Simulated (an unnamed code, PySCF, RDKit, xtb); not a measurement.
# Isomers of GeH2I2, a sample narrowed down, part 2 of 2

Which of a sample of isomers of GeH2I2 is the most stable in the gas at 298.15 K, and what are its properties? The sample is small against all isomers, and the most stable one of this formula need not be in it. One structure proposed beforehand is put among the starts (marked given), to see whether the search confirms or beats it.

xtb, the unnamed code and PySCF; isolated molecules. Earlier steps stand in the parts before.

### Step 13. Density, orbitals and dipole (PBE0/def2-TZVPD)

input.yaml

```yaml
crystal:
  periodic: [false, false, false]
  atoms:
    - {symbol: Ge, position_ang: [0.067179, -0.046759, -0.235669]}
    - {symbol: I, position_ang: [-2.224662, 0.558909, 0.591806]}
    - {symbol: I, position_ang: [1.667676, -0.265266, 1.686486]}
    - {symbol: H, position_ang: [0.562339, 1.085460, -1.143850]}
    - {symbol: H, position_ang: [-0.022530, -1.406046, -0.940075]}
basis:
  gaussian: {orbitals: def2-TZVPD}
hamiltonian: {xc: {name: PBE0}}
output: {forces: true, orbitals: {seedname: orbitals}}
```

On the command line:

```
$ dft run input.yaml --threads 2 --pin off --max-ram 5220MiB --events-out events.jsonl --progress --plain --runs-dir runs
```

What it wrote, cut to the lines that bear on the results:

```text
Warning: RAYON_NUM_THREADS=2 ignored (pool sized by the plan → 2); use --threads N
Functional definition: PBE0
  name "PBE0"
[...]
1446 factors; their error is unknown
[...]
mean field -72748.66081275 eV, -2673.4639740551 hartree, gradient 2.4e-5 eV, S^2 0.000000; 0 other end points of the search recorded, 0 dependent functions left out
[...]
reference -72748.66084892 eV, -2673.4639753846 hartree; 42, 42 occupied and 148, 148 virtual orbitals, 1446 factors
Total energy: -72748.66084892 eV, -2673.4639753846 hartree
Atom 0 at     0.067179    -0.046759    -0.235669 Å, force    -0.007473     0.004134     0.029331 eV/Å
Atom 1 at    -2.224662     0.558909     0.591806 Å, force     0.043593    -0.011946    -0.021018 eV/Å
Atom 2 at     1.667676    -0.265266     1.686486 Å, force    -0.027874     0.003194    -0.041026 eV/Å
Atom 3 at     0.562339     1.085460    -1.143850 Å, force    -0.010864    -0.026403     0.018708 eV/Å
Atom 4 at    -0.022530    -1.406046    -0.940075 Å, force     0.002619     0.031022     0.014004 eV/Å
Dipole moment:     0.062866    -0.035203    -0.250000 e Å
```

It took 9.6 s on 2 threads of Arm Neoverse V2, shared host; peak memory 0.63 GiB.

### Step 14. Frequencies after a tight-binding relaxation (GFN2-xTB)

start.xyz

```xyz
5
c438a
Ge     0.067179    -0.046759    -0.235669
I     -2.224662     0.558909     0.591806
I      1.667676    -0.265266     1.686486
H      0.562339     1.085460    -1.143850
H     -0.022530    -1.406046    -0.940075
```

On the command line:

```
$ xtb start.xyz --gfn 2 --ohess tight
```

What it wrote, cut to the lines that bear on the results:

```text
* xtb version 6.7.1
[...]
          :  # basis functions                  32          :
[...]
          :  # electrons                        20          :
[...]
          :  Hamiltonian                  GFN2-xTB          :
[...]
          :  net charge                          0          :
          :  unpaired electrons                  0          :
[...]
   *** convergence criteria satisfied after 14 iterations ***
[...]
   *** GEOMETRY OPTIMIZATION CONVERGED AFTER 8 ITERATIONS ***
[...]
   *** convergence criteria satisfied after 3 iterations ***
[...]
         ::                     SUMMARY                     ::
         :::::::::::::::::::::::::::::::::::::::::::::::::::::
         :: total energy             -10.675224332259 Eh    ::
         :: gradient norm              0.000122474103 Eh/a0 ::
         :: HOMO-LUMO gap              5.168685339784 eV    ::
         ::.................................................::
         :: SCC energy               -10.699594556136 Eh    ::
         :: -> isotropic ES           -0.005121092037 Eh    ::
         :: -> anisotropic ES          0.000808212573 Eh    ::
         :: -> anisotropic XC         -0.010441738969 Eh    ::
         :: -> dispersion             -0.004534427087 Eh    ::
         :: repulsion energy           0.024370223877 Eh    ::
         :: add. restraining           0.000000000000 Eh    ::
         :: total charge               0.000000000000 e     ::
         :::::::::::::::::::::::::::::::::::::::::::::::::::::
[...]
        10        2.0000           -0.4380707             -11.9205 (HOMO)
        11                         -0.2481249              -6.7518 (LUMO)
[...]
     #   Z          covCN         q      C6AA      α(0)
     1  32          3.632     0.232   167.389    23.247
     2  53          0.915    -0.093   378.716    33.594
     3  53          0.915    -0.093   378.706    33.594
     4   1          0.935    -0.023     3.486     2.919
     5   1          0.935    -0.023     3.485     2.919
[...]
          | TOTAL ENERGY              -10.675224332258 Eh   |
          | TOTAL ENTHALPY            -10.653398974156 Eh   |
          | TOTAL FREE ENERGY         -10.691949422612 Eh   |
          | GRADIENT NORM               0.000122583250 Eh/α |
[...]
```

### Step 15. Electronic excitations (TD-PBE0/def2-SVPD)

An in-house driver calls PySCF's response routines at TD-PBE0/def2-SVPD; it has no typed input.

What it wrote:

```text
coarse grid: 28416 points
cycle   1  E = -2669.7360486161  dE = -6.044e+01  |g| = 4.265e+00  |ddm| = 1.398e+01
cycle   2  E = -2661.0851170248  dE =  8.651e+00  |g| = 5.305e+00  |ddm| = 3.642e+01
cycle   3  E = -2669.8765964697  dE = -8.791e+00  |g| = 2.010e+00  |ddm| = 3.108e+01
cycle   4  E = -2672.3055995414  dE = -2.429e+00  |g| = 1.557e+00  |ddm| = 1.189e+01
cycle   5  E = -2673.0673470064  dE = -7.617e-01  |g| = 4.990e-01  |ddm| = 2.116e+00
cycle   6  E = -2673.1699786537  dE = -1.026e-01  |g| = 2.347e-01  |ddm| = 1.024e+00
cycle   7  E = -2673.1835209507  dE = -1.354e-02  |g| = 5.556e-02  |ddm| = 3.142e-01
cycle   8  E = -2673.1846202443  dE = -1.099e-03  |g| = 8.199e-03  |ddm| = 8.354e-02
cycle   9  E = -2673.1846441731  dE = -2.393e-05  |g| = 2.204e-03  |ddm| = 1.926e-02
cycle  10  E = -2673.1846455385  dE = -1.365e-06  |g| = 5.517e-04  |ddm| = 3.784e-03
final grid: 51872 points
cycle  11  E = -2673.1846725228  dE =  2.612e-08  |g| = 6.819e-04  |ddm| = 2.343e-03
cycle  12  E = -2673.1846723362  dE =  1.866e-07  |g| = 1.009e-03  |ddm| = 2.560e-03
cycle  13  E = -2673.1846727075  dE = -3.712e-07  |g| = 1.137e-04  |ddm| = 1.464e-03
cycle  14  E = -2673.1846727090  dE = -1.557e-09  |g| = 6.385e-06  |ddm| = 9.031e-05
cycle  15  E = -2673.1846727090  dE =  6.366e-12  |g| = 1.287e-06  |ddm| = 1.065e-05
converged SCF energy = -2673.1846727090

Static polarisability (au): isotropic 104.437, principal 82.222 94.687 136.400

Singlet excitations
state   eV       nm        f      main configurations
  1   4.5129    274.7   0.04460   H->L 0.95
  2   4.5358    273.3   0.00613   H-1->L 0.98
  3   4.6080    269.1   0.00000   H-2->L 0.98
  4   4.8079    257.9   0.00697   H-3->L 0.97
  5   5.6325    220.1   0.00832   H->L+1 0.96
  6   5.7315    216.3   0.00000   H-1->L+1 0.98
  7   5.8550    211.8   0.01096   H-2->L+1 0.98
  8   6.1124    202.8   0.01834   H-3->L+1 0.87

Triplet excitations (Tamm-Dancoff, eV): 3.9719 4.1300 4.2295
```

The roots found:

| excited state | energy (eV) | strength |
| --- | --- | --- |
| 1 | 4.513 | 0.0446 |
| 2 | 4.536 | 0.0061 |
| 3 | 4.608 | 0.0000 |
| 4 | 4.808 | 0.0070 |
| 5 | 5.633 | 0.0083 |
| 6 | 5.731 | 0.0000 |
| 7 | 5.855 | 0.0110 |
| 8 | 6.112 | 0.0183 |

### Step 16. The cation at the same geometry (PBE0/def2-TZVPD)

Edit input.yaml of step 13 so:

```diff
@@ -10,3 +10,4 @@
   gaussian: {orbitals: def2-TZVPD}
+total_charge: 1
+magnetization: {spin_polarized: true, initial_magnetization: 1}
 hamiltonian: {xc: {name: PBE0}}
-output: {forces: true, orbitals: {seedname: orbitals}}
```

On the command line:

```
$ dft run input.yaml --threads 2 --pin off --max-ram 5220MiB --events-out events.jsonl --progress --plain --runs-dir runs
```

What it wrote:

```text
Warning: RAYON_NUM_THREADS=2 ignored (pool sized by the plan → 2); use --threads N
[... 2 set-up lines as earlier in the session ...]
  parameter a = 0.25
  parameter kappa = 0.804
  parameter beta = 0.06672455060314922
  exchange = (1 - a)*pbe_x(kappa = kappa, mu = beta*pi^2/3) + a*exact_x
  correlation = pbe_c(beta = beta)
1446 factors; their error is unknown
mean field evaluation 1: about -72737.8060 eV, gradient 1.3e1 eV
mean field evaluation 2: about -72737.8601 eV, gradient 1.4e1 eV
mean field evaluation 4: about -72738.4579 eV, gradient 1.0e0 eV
mean field evaluation 8: about -72739.1484 eV, gradient 1.9e-1 eV
mean field evaluation 16: about -72739.1486 eV, gradient 7.2e-4 eV
mean field evaluation 32: about -72739.1486 eV, gradient 4.9e-5 eV
mean field evaluation 64: about -72738.5971 eV, gradient 4.7e0 eV
mean field -72739.14864920 eV, -2673.1144084923 hartree, gradient 5.3e-6 eV, S^2 0.760156; 8 other end points of the search recorded, 0 dependent functions left out
reference -72739.14867917 eV, -2673.1144095936 hartree; 42, 41 occupied and 148, 149 virtual orbitals, 1446 factors
Total energy: -72739.14867917 eV, -2673.1144095936 hartree
```

Run time: 70 s. Hardware: 2 threads of Arm Neoverse V2, shared host; peak memory 1.3 GiB.

Difference from the parent: 9.51 eV.

### Step 17. The anion at the same geometry (PBE0/def2-TZVPD)

input.yaml

```yaml
crystal:
  periodic: [false, false, false]
  atoms:
    - symbol: Ge
      position_ang: [0.067179, -0.046759, -0.235669]
    - symbol: I
      position_ang: [-2.224662, 0.558909, 0.591806]
    - symbol: I
      position_ang: [1.667676, -0.265266, 1.686486]
    - symbol: H
      position_ang: [0.562339, 1.085460, -1.143850]
    - symbol: H
      position_ang: [-0.022530, -1.406046, -0.940075]
basis:
  gaussian: {orbitals: def2-TZVPD}
total_charge: -1
magnetization: {spin_polarized: true, initial_magnetization: 1}
hamiltonian: {xc: pbe0}
scf: {lower_state_search: off}
```

On the command line:

```
$ dft run input.yaml --threads 2 --pin off --max-ram 5220MiB --events-out events.jsonl --progress --plain --runs-dir runs
```

What it wrote, cut to the lines that bear on the results:

```text
Warning: RAYON_NUM_THREADS=2 ignored (pool sized by the plan → 2); use --threads N
[... 2 set-up lines as earlier in the session ...]
[...]
1446 factors; their error is unknown
[...]
mean field -72749.16698190 eV, -2673.4825754284 hartree, gradient 4.0e-6 eV, S^2 0.752848; 0 other end points of the search recorded, 0 dependent functions left out
reference -72749.16702440 eV, -2673.4825769903 hartree; 43, 42 occupied and 147, 148 virtual orbitals, 1446 factors
Total energy: -72749.16702440 eV, -2673.4825769903 hartree
Checks for a lower state left out: stability, starts, cluster_reference, orbital_swaps, neighbouring_geometries, increment
```

It took 8.4 s on 2 threads of Arm Neoverse V2, shared host; peak memory 0.73 GiB.

Parent less the species with the added electron: 0.51 eV.

### Step 18. The triplet at the same geometry (PBE0/def2-TZVPD)

input.yaml

```yaml
basis:
  gaussian:
    orbitals: def2-TZVPD
crystal:
  periodic: [false, false, false]
  atoms:
    - {symbol: Ge, position_ang: [0.067179, -0.046759, -0.235669]}
    - {symbol: I, position_ang: [-2.224662, 0.558909, 0.591806]}
    - {symbol: I, position_ang: [1.667676, -0.265266, 1.686486]}
    - {symbol: H, position_ang: [0.562339, 1.085460, -1.143850]}
    - {symbol: H, position_ang: [-0.022530, -1.406046, -0.940075]}
hamiltonian:
  xc: pbe0
magnetization:
  spin_polarized: true
  initial_magnetization: 2
```

On the command line:

```
$ dft run input.yaml --threads 2 --pin off --max-ram 5220MiB --events-out events.jsonl --progress --plain --runs-dir runs
```

What it wrote, cut to the lines that bear on the results:

```text
Warning: RAYON_NUM_THREADS=2 ignored (pool sized by the plan → 2); use --threads N
[... 7 set-up lines as earlier in the session ...]
1446 factors; their error is unknown
mean field evaluation 1: about -72743.2333 eV, gradient 1.1e1 eV
mean field evaluation 2: about -72743.5151 eV, gradient 9.6e0 eV
mean field evaluation 4: about -72743.8151 eV, gradient 7.8e-1 eV
mean field evaluation 8: about -72743.8131 eV, gradient 1.4e-1 eV
mean field evaluation 16: about -72744.5083 eV, gradient 2.9e-3 eV
mean field evaluation 32: about -72744.5083 eV, gradient 1.2e-4 eV
mean field evaluation 64: about -72744.4672 eV, gradient 2.0e0 eV
mean field -72744.50832677 eV, -2673.3113730102 hartree, gradient 7.4e-6 eV, S^2 2.006627; 8 other end points of the search recorded, 0 dependent functions left out
reference -72744.50839031 eV, -2673.3113753450 hartree; 43, 41 occupied and 147, 149 virtual orbitals, 1446 factors
Total energy: -72744.50839031 eV, -2673.3113753450 hartree
```

Wall time 68 s (2 threads of Arm Neoverse V2, shared host); peak memory 1.3 GiB.

It lies 4.15 eV above the singlet.

### Step 19. Outcome

What follows sums up all 2 parts.

| quantity | value |
| --- | --- |
| lowest structure found | [I][GeH2][I], singlet, C2v |
| next finalist | [GeH2][I].[I] ‡, triplet, 67.7 kcal/mol higher in G |
| share at equilibrium, among the finalists | 100.0 % |
| funnel | 2 starts, 1 minima at GFN2-xTB, 2 screening runs, 2 relaxed, 2 ranked |
| harmonic wavenumbers, lowest and highest (PBE0-D4/def2-SVP) | 73 and 2190 cm⁻¹ |
| rotational constants, same geometry | 0.1332, 0.01555, 0.01401 cm⁻¹ |
| dipole moment (PBE0/def2-TZVPD) | 1.25 D |
| HOMO energy (PBE0/def2-TZVPD) | -7.68 eV |
| LUMO energy (PBE0/def2-TZVPD) | -1.99 eV |
| HOMO–LUMO gap (PBE0/def2-TZVPD) | 5.69 eV |
| lowest excitation (TD-PBE0/def2-SVPD) | 4.51 eV (f = 0.045) |
| lowest triplet excitation, same level, Tamm-Dancoff | 3.97 eV |
| vertical ionisation energy | 9.51 eV |
| vertical electron affinity | 0.51 eV |
| vertical triplet less singlet | +4.15 eV |

What this shows: `[I][GeH2][I]` comes out lowest. The margin of 67.7 kcal/mol over the next finalist is beyond the usual error of the last level; it says nothing of structures that weren't ranked. Spin-orbit coupling, which matters for elements this heavy, is left out. The structure proposed beforehand is the winner. The search is not exhaustive (a finite list of starts, one conformer a finalist), so a lower isomer can't be ruled out. Only 1 drawn pattern was tried, so whole families of isomers are missing, and the result ranks this sample alone. The lowest isomer need not be the one that is made and kept in a bottle, which depends on barriers.

‡ marks the bonded skeleton alone, with all bonds drawn single: no Lewis structure was assigned that passes a check against the bond lengths.
